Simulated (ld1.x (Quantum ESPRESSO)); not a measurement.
# Pseudopotential generation for sulfur: TM, PBE

Do these settings give a usable potential? It is generated, then checked for transferability, scattering, ghosts and hardness.

Program: ld1.x (Quantum ESPRESSO) 7.5. Reference atom: PBE, scalar-relativistic, spherical and spin-unpolarised. All values are calculated.

## (1) Starting point

The settings as typed:

| Item | Value |
| --- | --- |
| element | sulfur (S, Z = 16) |
| type | norm-conserving Troullier–Martins (Kleinman–Bylander form) |
| frozen core | [Ne] |
| valence charge | 6 |
| reference configuration | 3s2 3p4 |
| partial waves | 3s (bound): rc 1.00 bohr; 3p (bound): rc 1.25 bohr |
| local potential | all-electron potential smoothed inside 0.85 bohr (lloc = -2) |
| core correction | a·sin(br)/r model core, default radius (core density twice the valence density) |

The outer shells as boxes (Hund's rule for the drawing; the calculation is spin-unpolarised):

```
[Ne] core
3s [↑↓]
3p [↑↓][↑ ][↑ ]
```

## (2) The generation run

Input file S.in:

```
 &input
   title='S', zed=16., rel=1, dft='PBE', iswitch=3,
   config='[Ne] 3s2 3p4',
   nld=2, rlderiv=1.35, eminld=-3.0, emaxld=5.0, deld=0.02
 /
 &inputp
   pseudotype=2, tm=.true., lloc=-2, rcloc=0.85,
   nlcc=.true.,
   file_pseudopw='S.UPF', file_wfcaegen='ae.wfc', file_wfcncgen='nc.wfc', file_beta='beta', file_chi='chi'
 /
2
3S  1  0   2.00   0.00  1.00  1.00  0.0
3P  2  1   4.00   0.00  1.25  1.25  0.0
 &test
   configts(1)='3s2 3p4'
 /
```

Command:

```
$ ld1.x < S.in > S.out
```

Output in S.out (without the banner and most projector matrices):

```text
     Program LD1 v.7.5
     --------------------------- All-electron run ----------------------------

     S
     scalar relativistic calculation

     atomic number is 16.00
     dft =PBE   lsd =0 sic =0 latt =0  beta=0.20 tr2=1.0E-14
     Exchange-correlation= PBE
                           (   1   4   3   4   0   0   0)
     mesh =1151 r(mesh) =  99.72449 a.u. xmin = -7.00 dx = 0.01250
     1 Ry =  13.60569312 eV, c = 137.03599908

     n l     nl                  e(Ry)          e(Ha)          e(eV)
     1 0     1S 1( 2.00)      -176.8331       -88.4165     -2405.9365
     2 0     2S 1( 2.00)       -15.5603        -7.7802      -211.7088
     2 1     2P 1( 6.00)       -11.5030        -5.7515      -156.5061
     3 0     3S 1( 2.00)        -1.2683        -0.6342       -17.2564
     3 1     3P 1( 4.00)        -0.5151        -0.2576        -7.0088

     final scf error:  6.2E-15 reached in  25 iterations

     Etot =    -798.093270 Ry,    -399.046635 Ha,  -10858.612115 eV

     Ekin =     801.127734 Ry,     400.563867 Ha,   10899.898095 eV
     Encl =   -1902.852675 Ry,    -951.426337 Ha,  -25889.629551 eV
     Eh   =     354.564312 Ry,     177.282156 Ha,    4824.093217 eV
     Exc  =     -50.932640 Ry,     -25.466320 Ha,    -692.973876 eV

     normalization and overlap integrals

     s(1S/1S) =  1.000000  <r> =   0.0969  <r2> =    0.0126  r(max) =   0.0633
     s(2S/2S) =  1.000000  <r> =   0.4790  <r2> =    0.2731  r(max) =   0.3877
     s(2P/2P) =  1.000000  <r> =   0.4425  <r2> =    0.2449  r(max) =   0.3254
     s(3S/3S) =  1.000000  <r> =   1.6944  <r2> =    3.3424  r(max) =   1.4048
     s(3P/3P) =  1.000000  <r> =   2.0716  <r2> =    5.1763  r(max) =   1.6119

     ------------------------ End of All-electron run ------------------------

     --------------------- Generating NC pseudopotential ---------------------

      Generating local potential from pseudized AE potential:
      Matching radius rcloc =   0.8500
      Enforcing V''(0)=0 (lloc=-2)

      Local pseudo, rcloc= 0.841 Estimated cut-off energy=    40.31 Ry

      Computing core charge for nlcc:

       r > 0.87 : true rho core
       r < 0.87 : rho core = a sin(br)/r    a=   5.88  b=   3.09

      Integrated core pseudo-charge :   2.14

      Wfc   3S  rcut= 1.002  Using Troullier-Martins method

      Wfc   3P  rcut= 1.255  Using Troullier-Martins method

     ------------------- End of pseudopotential generation -------------------

     [... the all-electron block is printed once more ...]


     Computing logarithmic derivative in   1.34471
     Computing logarithmic derivative in   1.34471
     Computing the partial wave expansion
     R is outside the sphere for l=    0 j= 0.00
     R is outside the sphere for l=    1 j= 0.00

     ---------------------- Testing the pseudopotential ----------------------

     S
     scalar relativistic calculation

     atomic number is 16.00   valence charge is  6.00
     dft =PBE   lsd =0 sic =0 latt =0  beta=0.20 tr2=1.0E-14
     mesh =1151 r(mesh) =  99.72449 xmin = -7.00 dx = 0.01250

     n l     nl             e AE (Ry)        e PS (Ry)    De AE-PS (Ry)
     1 0     3S   1( 2.00)       -1.26832       -1.26830       -0.00002
     2 1     3P   1( 4.00)       -0.51514       -0.51513       -0.00001

     eps = 5.6E-15  iter =  4

     Etot =    -798.093270 Ry,    -399.046635 Ha,  -10858.612115 eV
     Etotps =   -23.304027 Ry,     -11.652013 Ha,    -317.067438 eV

     Ekin =       7.560764 Ry,       3.780382 Ha,     102.869428 eV
     Encl =     -44.350665 Ry,     -22.175333 Ha,    -603.421539 eV
     Ehrt =      16.786713 Ry,       8.393356 Ha,     228.394863 eV
     Ecxc =      -7.599352 Ry,      -3.799676 Ha,    -103.394445 eV
     (Ecc =      -3.030040 Ry,      -1.515020 Ha,     -41.225800 eV)
     Epseu=       4.298513 Ry,       2.149257 Ha,      58.484255 eV

     ---------------------- End of pseudopotential test ----------------------
```

It took 1.2 s on 1 thread of Neoverse-N1, shared host. This counts the later configuration tests of the new file too.

All-electron and pseudo partial waves u(r) = r·R(r), from the program's wave files:

| r (bohr) | 3s AE | 3s PS |
| --- | --- | --- |
| 0.062 | 0.2081 | 0.0698 |
| 0.125 | 0.0146 | 0.1348 |
| 0.188 | -0.2087 | 0.1886 |
| 0.250 | -0.3520 | 0.2271 |
| 0.312 | -0.4059 | 0.2505 |
| 0.375 | -0.3848 | 0.2614 |
| 0.438 | -0.3097 | 0.2643 |
| 0.500 | -0.2031 | 0.2656 |
| 0.562 | -0.0795 | 0.2715 |
| 0.625 | 0.0516 | 0.2875 |
| 0.688 | 0.1801 | 0.3181 |
| 0.750 | 0.2988 | 0.3656 |
| 0.812 | 0.4066 | 0.4302 |
| 0.875 | 0.5034 | 0.5080 |
| 0.938 | 0.5868 | 0.5870 |
| 1.000 | 0.6560 | 0.6560 |
| 1.062 | 0.7130 | 0.7130 |
| 1.125 | 0.7590 | 0.7590 |
| 1.188 | 0.7937 | 0.7937 |
| 1.250 | 0.8180 | 0.8180 |
| 1.312 | 0.8334 | 0.8334 |
| 1.375 | 0.8410 | 0.8410 |
| 1.438 | 0.8416 | 0.8416 |
| 1.500 | 0.8363 | 0.8363 |
| 1.562 | 0.8261 | 0.8261 |
| 1.625 | 0.8115 | 0.8115 |

## (3) Configuration tests

Input file S.test.in:

```
 &input
   title='S', zed=16., rel=1, dft='PBE', iswitch=2,
   config='[Ne] 3s2 3p4'
 /
 &test
   file_pseudo='S.UPF', nconf=8,
   configts(1)='3s2 3p4',
   configts(2)='3s2 3p3',
   configts(3)='3s2 3p2',
   configts(4)='3s2 3p1',
   configts(5)='3s0 3p6',
   configts(6)='3s2 3p3.5',
   configts(7)='3s1 3p5',
   configts(8)='3s2 3p4.3'
 /
```

Command:

```
$ ld1.x < S.test.in > S.test.out
```

S.test.out, the pseudopotential blocks:

```text
     ---------------------- Testing the pseudopotential ----------------------

     S
     scalar relativistic calculation

     atomic number is 16.00   valence charge is  6.00
     dft =PBE   lsd =0 sic =0 latt =0  beta=0.20 tr2=1.0E-14
     mesh =1151 r(mesh) =  99.72449 xmin = -7.00 dx = 0.01250

     n l     nl             e AE (Ry)        e PS (Ry)    De AE-PS (Ry)
     1 0     3S   1( 2.00)       -1.26832       -1.26830       -0.00002
     2 1     3P   1( 4.00)       -0.51514       -0.51513       -0.00001

     eps = 7.2E-17  iter =  4

     Etot =    -798.093271 Ry,    -399.046635 Ha,  -10858.612127 eV
     Etotps =   -23.304026 Ry,     -11.652013 Ha,    -317.067424 eV

     Ekin =       7.560764 Ry,       3.780382 Ha,     102.869442 eV
     Encl =     -44.350665 Ry,     -22.175333 Ha,    -603.421541 eV
     Ehrt =      16.786713 Ry,       8.393356 Ha,     228.394863 eV
     Ecxc =      -7.599352 Ry,      -3.799676 Ha,    -103.394445 eV
     (Ecc =      -3.030040 Ry,      -1.515020 Ha,     -41.225800 eV)
     Epseu=       4.298514 Ry,       2.149257 Ha,      58.484257 eV

     ---------------------- End of pseudopotential test ----------------------

     ---------------------- Testing the pseudopotential ----------------------

     S
     scalar relativistic calculation

     atomic number is 16.00   valence charge is  6.00
     dft =PBE   lsd =0 sic =0 latt =0  beta=0.20 tr2=1.0E-14
     mesh =1151 r(mesh) =  99.72449 xmin = -7.00 dx = 0.01250

     n l     nl             e AE (Ry)        e PS (Ry)    De AE-PS (Ry)
     1 0     3S   1( 2.00)       -2.03078       -2.02901       -0.00177
     2 1     3P   1( 3.00)       -1.23448       -1.23318       -0.00129

     eps = 2.7E-15  iter = 12

     Etot =    -797.228269 Ry,    -398.614134 Ha,  -10846.843171 eV
     Etotps =   -22.439477 Ry,     -11.219738 Ha,    -305.304634 eV
     dEtot_ae =       0.865002 Ry
     dEtot_ps =       0.864549 Ry,   Delta E=       0.000453 Ry

     Ekin =       6.960249 Ry,       3.480125 Ha,      94.699016 eV
     Encl =     -39.292444 Ry,     -19.646222 Ha,    -534.600940 eV
     Ehrt =      12.573131 Ry,       6.286566 Ha,     171.066162 eV
     Ecxc =      -6.980328 Ry,      -3.490164 Ha,     -94.972198 eV
     (Ecc =      -3.030040 Ry,      -1.515020 Ha,     -41.225800 eV)
     Epseu=       4.299915 Ry,       2.149958 Ha,      58.503325 eV

     ---------------------- End of pseudopotential test ----------------------

     ---------------------- Testing the pseudopotential ----------------------

     S
     scalar relativistic calculation

     atomic number is 16.00   valence charge is  6.00
     dft =PBE   lsd =0 sic =0 latt =0  beta=0.20 tr2=1.0E-14
     mesh =1151 r(mesh) =  99.72449 xmin = -7.00 dx = 0.01250

     n l     nl             e AE (Ry)        e PS (Ry)    De AE-PS (Ry)
     1 0     3S   1( 2.00)       -2.89551       -2.88995       -0.00556  !
     2 1     3P   1( 2.00)       -2.05644       -2.05166       -0.00478

     eps = 3.1E-15  iter =  9

     Etot =    -795.590456 Ry,    -397.795228 Ha,  -10824.559602 eV
     Etotps =   -20.804366 Ry,     -10.402183 Ha,    -283.057816 eV
     dEtot_ae =       2.502814 Ry
     dEtot_ps =       2.499660 Ry,   Delta E=       0.003154 Ry

     Ekin =       5.975840 Ry,       2.987920 Ha,      81.305446 eV
     Encl =     -33.326355 Ry,     -16.663177 Ha,    -453.428157 eV
     Ehrt =       8.599161 Ry,       4.299581 Ha,     116.997548 eV
     Ecxc =      -6.267833 Ry,      -3.133916 Ha,     -85.278208 eV
     (Ecc =      -3.030040 Ry,      -1.515020 Ha,     -41.225800 eV)
     Epseu=       4.214820 Ry,       2.107410 Ha,      57.345554 eV

     ---------------------- End of pseudopotential test ----------------------

     ---------------------- Testing the pseudopotential ----------------------

     S
     scalar relativistic calculation

     atomic number is 16.00   valence charge is  6.00
     dft =PBE   lsd =0 sic =0 latt =0  beta=0.20 tr2=1.0E-14
     mesh =1151 r(mesh) =  99.72449 xmin = -7.00 dx = 0.01250

     n l     nl             e AE (Ry)        e PS (Ry)    De AE-PS (Ry)
     1 0     3S   1( 2.00)       -3.83970       -3.82781       -0.01189  !
     2 1     3P   1( 1.00)       -2.96012       -2.94845       -0.01167  !

     eps = 6.9E-17  iter =  9

     Etot =    -793.088429 Ry,    -396.544214 Ha,  -10790.517782 eV
     Etotps =   -18.310067 Ry,      -9.155034 Ha,    -249.121158 eV
     dEtot_ae =       5.004842 Ry
     dEtot_ps =       4.993958 Ry,   Delta E=       0.010884 Ry

     Ekin =       4.610119 Ry,       2.305060 Ha,      62.723867 eV
     Encl =     -26.593607 Ry,     -13.296803 Ha,    -361.824451 eV
     Ehrt =       5.160508 Ry,       2.580254 Ha,      70.212287 eV
     Ecxc =      -5.503933 Ry,      -2.751966 Ha,     -74.884818 eV
     (Ecc =      -3.030040 Ry,      -1.515020 Ha,     -41.225800 eV)
     Epseu=       4.016845 Ry,       2.008422 Ha,      54.651957 eV

     ---------------------- End of pseudopotential test ----------------------

     ---------------------- Testing the pseudopotential ----------------------

     S
     scalar relativistic calculation

     atomic number is 16.00   valence charge is  6.00
     dft =PBE   lsd =0 sic =0 latt =0  beta=0.20 tr2=1.0E-14
     mesh =1151 r(mesh) =  99.72449 xmin = -7.00 dx = 0.01250

     n l     nl             e AE (Ry)        e PS (Ry)    De AE-PS (Ry)
     1 0     3S   1( 0.00)       -1.36416       -1.36383       -0.00034
     2 1     3P   1( 6.00)       -0.59357       -0.59298       -0.00059

     eps = 8.5E-15  iter = 14

     Etot =    -796.568914 Ry,    -398.284457 Ha,  -10837.872201 eV
     Etotps =   -21.779575 Ry,     -10.889787 Ha,    -296.326212 eV
     dEtot_ae =       1.524356 Ry
     dEtot_ps =       1.524451 Ry,   Delta E=      -0.000094 Ry

     Ekin =       8.857015 Ry,       4.428508 Ha,     120.505834 eV
     Encl =     -42.919426 Ry,     -21.459713 Ha,    -583.948544 eV
     Ehrt =      16.269032 Ry,       8.134516 Ha,     221.351457 eV
     Ecxc =      -7.440909 Ry,      -3.720455 Ha,    -101.238725 eV
     (Ecc =      -3.030040 Ry,      -1.515020 Ha,     -41.225800 eV)
     Epseu=       3.454713 Ry,       1.727357 Ha,      47.003766 eV

     ---------------------- End of pseudopotential test ----------------------

     ---------------------- Testing the pseudopotential ----------------------

     S
     scalar relativistic calculation

     atomic number is 16.00   valence charge is  6.00
     dft =PBE   lsd =0 sic =0 latt =0  beta=0.20 tr2=1.0E-14
     mesh =1151 r(mesh) =  99.72449 xmin = -7.00 dx = 0.01250

     n l     nl             e AE (Ry)        e PS (Ry)    De AE-PS (Ry)
     1 0     3S   1( 2.00)       -1.63479       -1.63411       -0.00068
     2 1     3P   1( 3.50)       -0.86020       -0.85976       -0.00044

     eps = 8.2E-15  iter = 13

     Etot =    -797.750778 Ry,    -398.875389 Ha,  -10853.952278 eV
     Etotps =   -22.961609 Ry,     -11.480804 Ha,    -312.408602 eV
     dEtot_ae =       0.342493 Ry
     dEtot_ps =       0.342417 Ry,   Delta E=       0.000075 Ry

     Ekin =       7.308592 Ry,       3.654296 Ha,      99.438457 eV
     Encl =     -41.947333 Ry,     -20.973667 Ha,    -570.722546 eV
     Ehrt =      14.673869 Ry,       7.336934 Ha,     199.648156 eV
     Ecxc =      -7.304655 Ry,      -3.652328 Ha,     -99.384895 eV
     (Ecc =      -3.030040 Ry,      -1.515020 Ha,     -41.225800 eV)
     Epseu=       4.307919 Ry,       2.153960 Ha,      58.612225 eV

     ---------------------- End of pseudopotential test ----------------------

     ---------------------- Testing the pseudopotential ----------------------

     S
     scalar relativistic calculation

     atomic number is 16.00   valence charge is  6.00
     dft =PBE   lsd =0 sic =0 latt =0  beta=0.20 tr2=1.0E-14
     mesh =1151 r(mesh) =  99.72449 xmin = -7.00 dx = 0.01250

     n l     nl             e AE (Ry)        e PS (Ry)    De AE-PS (Ry)
     1 0     3S   1( 1.00)       -1.31802       -1.31764       -0.00037
     2 1     3P   1( 5.00)       -0.55568       -0.55531       -0.00037

     eps = 1.0E-16  iter =  8

     Etot =    -797.335435 Ry,    -398.667718 Ha,  -10848.301246 eV
     Etotps =   -22.546207 Ry,     -11.273103 Ha,    -306.756768 eV
     dEtot_ae =       0.757836 Ry
     dEtot_ps =       0.757819 Ry,   Delta E=       0.000017 Ry

     Ekin =       8.194627 Ry,       4.097314 Ha,     111.493581 eV
     Encl =     -43.633741 Ry,     -21.816871 Ha,    -593.667297 eV
     Ehrt =      16.513697 Ry,       8.256848 Ha,     224.680287 eV
     Ecxc =      -7.516867 Ry,      -3.758433 Ha,    -102.272180 eV
     (Ecc =      -3.030040 Ry,      -1.515020 Ha,     -41.225800 eV)
     Epseu=       3.896078 Ry,       1.948039 Ha,      53.008841 eV

     ---------------------- End of pseudopotential test ----------------------

     ---------------------- Testing the pseudopotential ----------------------

     S
     scalar relativistic calculation

     atomic number is 16.00   valence charge is  6.00
     dft =PBE   lsd =0 sic =0 latt =0  beta=0.20 tr2=1.0E-14
     mesh =1151 r(mesh) =  99.72449 xmin = -7.00 dx = 0.01250

     n l     nl             e AE (Ry)        e PS (Ry)    De AE-PS (Ry)
     1 0     3S   1( 2.00)       -1.06534       -1.06554        0.00020
     2 1     3P   1( 4.30)       -0.32453       -0.32463        0.00010

     eps = 6.1E-15  iter = 12

     Etot =    -798.218869 Ry,    -399.109435 Ha,  -10860.320983 eV
     Etotps =   -23.429653 Ry,     -11.714827 Ha,    -318.776671 eV
     dEtot_ae =      -0.125599 Ry
     dEtot_ps =      -0.125627 Ry,   Delta E=       0.000029 Ry

     Ekin =       7.665763 Ry,       3.832881 Ha,     104.298017 eV
     Encl =     -45.655297 Ry,     -22.827648 Ha,    -621.171954 eV
     Ehrt =      18.031400 Ry,       9.015700 Ha,     245.329694 eV
     Ecxc =      -7.758274 Ry,      -3.879137 Ha,    -105.556691 eV
     (Ecc =      -3.030040 Ry,      -1.515020 Ha,     -41.225800 eV)
     Epseu=       4.286754 Ry,       2.143377 Ha,      58.324263 eV

     ---------------------- End of pseudopotential test ----------------------
```

The tests as a table, with energies relative to 3s2 3p4.

| valence configuration | charge | ΔE all-electron (eV) | error AE − PS (meV) |
| --- | --- | --- | --- |
| 3s2 3p3 | +1 | 11.769 | +6.2 |
| 3s2 3p2 | +2 | 34.053 | +43 |
| 3s2 3p1 | +3 | 68.094 | +148 |
| 3s0 3p6 | 0 | 20.740 | -1.3 |
| 3s2 3p3.5 | +0.5 | 4.660 | +1.0 |
| 3s1 3p5 | 0 | 10.311 | +0.2 |
| 3s2 3p4.3 | -0.3 | -1.709 | +0.4 |

## (4) Scattering by logarithmic derivatives

Taken from the files of the generation run. The phase is arctan(r·u′/u) with u = r·R, unwrapped, with energies in Ry. A pole is an energy at which the radial function vanishes at the test radius. The pseudo phase is shifted by a multiple of π to meet the all-electron one at the reference energy. Levels narrower than the energy grid can be missing from the poles. The last column is the largest difference on the grid between −1 and +1 Ry.

```tsv
channel	radius (bohr)	reference (Ry)	poles AE	poles PS	window around the reference with phases within 0.05 rad (Ry)	largest difference near zero (rad)
s	1.34	-1.27	none	1.91	below -0.1	0.140
p	1.34	-0.52	none	none	below 1.7	0.025
```

Phases (rad) along the scan:

| E (Ry) | s AE | s PS | p AE | p PS |
| --- | --- | --- | --- | --- |
| -3.00 | 0.846 | 0.831 | 1.049 | 1.040 |
| -2.52 | 0.731 | 0.719 | 0.994 | 0.987 |
| -2.04 | 0.577 | 0.570 | 0.925 | 0.919 |
| -1.56 | 0.368 | 0.367 | 0.834 | 0.830 |
| -1.08 | 0.101 | 0.100 | 0.712 | 0.710 |
| -0.60 | -0.205 | -0.219 | 0.545 | 0.545 |
| -0.12 | -0.499 | -0.543 | 0.320 | 0.319 |
| 0.36 | -0.741 | -0.829 | 0.033 | 0.024 |
| 0.84 | -0.925 | -1.065 | -0.284 | -0.308 |
| 1.32 | -1.061 | -1.273 | -0.576 | -0.616 |
| 1.80 | -1.162 | -1.503 | -0.808 | -0.859 |
| 2.28 | -1.240 | -1.891 | -0.980 | -1.038 |
| 2.76 | -1.300 | -2.903 | -1.106 | -1.169 |
| 3.24 | -1.349 | -3.819 | -1.201 | -1.267 |
| 3.72 | -1.389 | -4.134 | -1.273 | -1.344 |
| 4.20 | -1.423 | -4.280 | -1.330 | -1.405 |
| 4.68 | -1.452 | -4.368 | -1.377 | -1.457 |

## (5) Plane-wave convergence, by spherical Bessel functions

A separate test, outside the generator: the pseudo-atom's Hamiltonian at the reference potential is diagonalised in spherical Bessel functions j_l(qr) that vanish at 20 bohr, with q² up to the cutoff.

All-electron valence levels (Ry): 3s -1.2683, 3p -0.5151. The lowest levels of each channel (Ry) by cutoff; the last column sums, over occupied levels, occupation times the distance from the level at 400 Ry. A positive value at high cutoff is not a bound level.

| cutoff (Ry) | s #1 | p #1 | d #1 | f #1 | Σ f·Δε (mRy) |
| --- | --- | --- | --- | --- | --- |
| 8 | -1.0206 | -0.4936 | 0.0706 | 0.1174 | 581.3 |
| 15 | -1.1350 | -0.5097 | 0.0705 | 0.1174 | 288.2 |
| 25 | -1.1679 | -0.5100 | 0.0704 | 0.1174 | 221.5 |
| 40 | -1.1864 | -0.5106 | 0.0704 | 0.1174 | 181.6 |
| 55 | -1.2347 | -0.5133 | 0.0704 | 0.1174 | 74.5 |
| 70 | -1.2598 | -0.5147 | 0.0704 | 0.1174 | 18.7 |
| 90 | -1.2647 | -0.5148 | 0.0704 | 0.1174 | 8.4 |
| 100 | -1.2647 | -0.5149 | 0.0704 | 0.1174 | 8.0 |
| 140 | -1.2670 | -0.5151 | 0.0704 | 0.1174 | 2.6 |
| 200 | -1.2675 | -0.5151 | 0.0704 | 0.1174 | 1.5 |
| 230 | -1.2678 | -0.5151 | 0.0704 | 0.1174 | 0.8 |
| 300 | -1.2680 | -0.5151 | 0.0704 | 0.1174 | 0.5 |
| 400 | -1.2682 | -0.5151 | 0.0704 | 0.1174 | 0.0 |

The sum stays within 10 mRy from 90 Ry and within 1 mRy from 230 Ry. The sum leaves out empty levels, which can need more. Ghost test: no level below the all-electron spectrum of its channel (s, p, d, f tested).

## (6) Summary of results

| quantity | value |
| --- | --- |
| cutoffs for 10 and 1 mRy, occupied levels | 90 Ry and 230 Ry |
| bound ghosts | none found |
| largest test error (AE − PS) | +148 meV, for 3s2 3p1 |
| largest phase difference near zero energy, channels read | 0.140 rad |

**Reading.** By total energies transferability is fair for so large an energy: the largest error is 148 meV on 68.1 eV, for 3s2 3p1. That test lies far up in energy; among those under 40 eV, nearer to bonding, the largest error is 43 meV. By its cutoff, 90 Ry for the looser tolerance, it is hard. The tighter tolerance needs 230 Ry, and converged work needs a cutoff nearer that. The slowest occupied level is 3s: taken alone it needs 160 Ry to come within 1 mRy, against 70 Ry for 3p. No bound ghost shows below the valence levels. The pseudo curves have a pole with no partner nearby in the atom's: s at 1.91 Ry. At positive energy that is a spurious or a displaced resonance. These are tests on the free atom; a crystal test is still owed.
